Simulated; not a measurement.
# BClH3N: interaction energy of a dimer with the counterpoise correction

How strongly do two molecules of BClH3N bind, and how much of that is basis error? A script is to give the interaction energy of a dimer with the counterpoise correction; the system is BClH3N. SMILES: NBCl.

All numbers are computed with an electronic-structure code, driven from Python. Level of theory: B3LYP/def2-SVPD.

## 1. The structure

Bond lengths: N1–B2 1.472 Å, B2–Cl3 1.835 Å, N1–H4 1.015 Å, N1–H5 1.083 Å, B2–H6 1.170 Å. Angles: N1–B2–Cl3 120.9°, N1–B2–H6 118.9°, Cl3–B2–H6 120.2°, B2–N1–H4 109.4°, B2–N1–H5 108.7°, H4–N1–H5 104.3°.

No structure file is read: the coordinates are typed or built in the script.

## 2. The code

Input file dimer_bclh3n.py:

```python
"""Interaction energy of two BClH3N molecules, with the counterpoise correction."""

import dft as az

FIRST = [
    ("N", (-0.7131, -0.0452, -0.5271)),
    ("B", (0.3254, -0.1282, 0.513)),
    ("Cl", (0.4696, 1.1667, 1.8049)),
    ("H", (-0.5877, -0.8026, -1.1909)),
    ("H", (-0.5491, 0.8519, -1.1119)),
    ("H", (1.0551, -1.0424, 0.5121)),
]
SECOND = [
    ("N", (2.3075, -4.0029, -1.8494)),
    ("B", (1.2559, -3.3249, -1.0736)),
    ("Cl", (-0.2512, -4.2263, -0.5422)),
    ("H", (3.0188, -3.3294, -2.1149)),
    ("H", (1.887, -4.3323, -2.7919)),
    ("H", (1.3999, -2.1996, -0.7886)),
]

def energy(atoms, ghosts=()):
    molecule = az.Crystal.molecule()
    for symbol, xyz in atoms:
        molecule = molecule.atom(symbol, xyz)
    calc = (
        molecule.calculation()
        .basis(gaussian="def2-SVPD")
        .functional("b3lyp")
    )
    deck = calc.input()
    if ghosts:
        deck = deck.set(az.key.basis.gaussian.ghost_atoms, [{"symbol": s, "position_ang": list(xyz)} for s, xyz in ghosts])
    return az.Session.from_dict(deck).plan().execute().report["free_energy_ev"]

# monomers in their own basis and in the basis of the dimer
both = energy(FIRST + SECOND)
alone = energy(FIRST) + energy(SECOND)
ghosted = energy(FIRST, SECOND) + energy(SECOND, FIRST)
print(f"dimer {both:.6f} eV")
print(f"interaction, uncorrected   {96.485332 * (both - alone):8.3f} kJ/mol")
print(f"interaction, counterpoise  {96.485332 * (both - ghosted):8.3f} kJ/mol")
print(f"basis-set superposition    {96.485332 * (alone - ghosted):8.3f} kJ/mol")
```

## 3. What the engine is handed

The package turns the script's settings into the engine's input (first run):

```yaml
crystal:
  periodic: [false, false, false]
  atoms:
    - { symbol: "N", position_ang: [-0.7131, -0.0452, -0.5271] }
    - { symbol: B, position_ang: [0.3254, -0.1282, 0.513] }
    - { symbol: Cl, position_ang: [0.4696, 1.1667, 1.8049] }
    - { symbol: H, position_ang: [-0.5877, -0.8026, -1.1909] }
    - { symbol: H, position_ang: [-0.5491, 0.8519, -1.1119] }
    - { symbol: H, position_ang: [1.0551, -1.0424, 0.5121] }
    - { symbol: "N", position_ang: [2.3075, -4.0029, -1.8494] }
    - { symbol: B, position_ang: [1.2559, -3.3249, -1.0736] }
    - { symbol: Cl, position_ang: [-0.2512, -4.2263, -0.5422] }
    - { symbol: H, position_ang: [3.0188, -3.3294, -2.1149] }
    - { symbol: H, position_ang: [1.887, -4.3323, -2.7919] }
    - { symbol: H, position_ang: [1.3999, -2.1996, -0.7886] }
basis:
  gaussian:
    orbitals: def2-SVPD
hamiltonian:
  xc: b3lyp
```

## 4. Launch

On the command line:

```bash
$ python dimer_bclh3n.py
```

What it wrote:

```text
dimer -29469.708018 eV
interaction, uncorrected     12.079 kJ/mol
interaction, counterpoise    17.111 kJ/mol
basis-set superposition       5.032 kJ/mol
```

Run time: 28 s. Hardware: 1 thread of Arm Neoverse V2, shared host; peak memory 0.48 GiB.

## 5. Inputs of later runs

The engine's inputs for some of the other runs:

Run 3, against run 1:

```diff
@@ -4,6 +3,0 @@
-    - { symbol: "N", position_ang: [-0.7131, -0.0452, -0.5271] }
-    - { symbol: B, position_ang: [0.3254, -0.1282, 0.513] }
-    - { symbol: Cl, position_ang: [0.4696, 1.1667, 1.8049] }
-    - { symbol: H, position_ang: [-0.5877, -0.8026, -1.1909] }
-    - { symbol: H, position_ang: [-0.5491, 0.8519, -1.1119] }
-    - { symbol: H, position_ang: [1.0551, -1.0424, 0.5121] }
```

Run 4, against run 1:

```diff
@@ -10,6 +9,0 @@
-    - { symbol: "N", position_ang: [2.3075, -4.0029, -1.8494] }
-    - { symbol: B, position_ang: [1.2559, -3.3249, -1.0736] }
-    - { symbol: Cl, position_ang: [-0.2512, -4.2263, -0.5422] }
-    - { symbol: H, position_ang: [3.0188, -3.3294, -2.1149] }
-    - { symbol: H, position_ang: [1.887, -4.3323, -2.7919] }
-    - { symbol: H, position_ang: [1.3999, -2.1996, -0.7886] }
@@ -18,0 +13,7 @@
+    ghost_atoms:
+      - { symbol: "N", position_ang: [2.3075, -4.0029, -1.8494] }
+      - { symbol: B, position_ang: [1.2559, -3.3249, -1.0736] }
+      - { symbol: Cl, position_ang: [-0.2512, -4.2263, -0.5422] }
+      - { symbol: H, position_ang: [3.0188, -3.3294, -2.1149] }
+      - { symbol: H, position_ang: [1.887, -4.3323, -2.7919] }
+      - { symbol: H, position_ang: [1.3999, -2.1996, -0.7886] }
```

Run 5, against run 1:

```diff
@@ -4,6 +3,0 @@
-    - { symbol: "N", position_ang: [-0.7131, -0.0452, -0.5271] }
-    - { symbol: B, position_ang: [0.3254, -0.1282, 0.513] }
-    - { symbol: Cl, position_ang: [0.4696, 1.1667, 1.8049] }
-    - { symbol: H, position_ang: [-0.5877, -0.8026, -1.1909] }
-    - { symbol: H, position_ang: [-0.5491, 0.8519, -1.1119] }
-    - { symbol: H, position_ang: [1.0551, -1.0424, 0.5121] }
@@ -18,0 +13,7 @@
+    ghost_atoms:
+      - { symbol: "N", position_ang: [-0.7131, -0.0452, -0.5271] }
+      - { symbol: B, position_ang: [0.3254, -0.1282, 0.513] }
+      - { symbol: Cl, position_ang: [0.4696, 1.1667, 1.8049] }
+      - { symbol: H, position_ang: [-0.5877, -0.8026, -1.1909] }
+      - { symbol: H, position_ang: [-0.5491, 0.8519, -1.1119] }
+      - { symbol: H, position_ang: [1.0551, -1.0424, 0.5121] }
```

Lines on the test bed's own set-up are left out of the output.

## 6. The runs side by side

From the records of these 5 runs:

| run | system | ghost atoms | energy (eV) | SCF cycles | CPU time (s) |
| --- | --- | --- | --- | --- | --- |
| 1 | B2Cl2H6N2 | not set | -29469.7080 | 18 | 9.7 |
| 2 | BClH3N | not set | -14734.9166 | 16 | 1.9 |
| 3 | BClH3N | not set | -14734.9166 | 16 | 1.9 |
| 4 | BClH3N | a list of 6 | -14734.9424 | 16 | 7 |
| 5 | BClH3N | a list of 6 | -14734.9429 | 16 | 6.6 |

Totals carry meaning only in balanced differences at one level of theory.

## 7. Summary of results

| quantity | value |
| --- | --- |
| interaction energy, uncorrected | 12.079 kJ/mol |
| interaction energy, counterpoise | 17.111 kJ/mol |
| runs compared | 5 |

In words: The pair is unbound at this geometry and level. Uncorrected it is 12.079 kJ/mol, with the counterpoise correction 17.111 kJ/mol; the difference, 5.03 kJ/mol, is the superposition error. The pose is repulsive. What to keep in mind:
- The dimer is a generated trial pose of unrelaxed monomers, not a minimum, so the figure is no binding energy, and the basis set is small.
- b3lyp holds the VWN-RPA fit, as in Gaussian; the form of ORCA and Turbomole is b3lyp5.
- This level lacks the dispersion part of the attraction (electrostatics and induction are there), which can decide the sign where the interaction is weak.
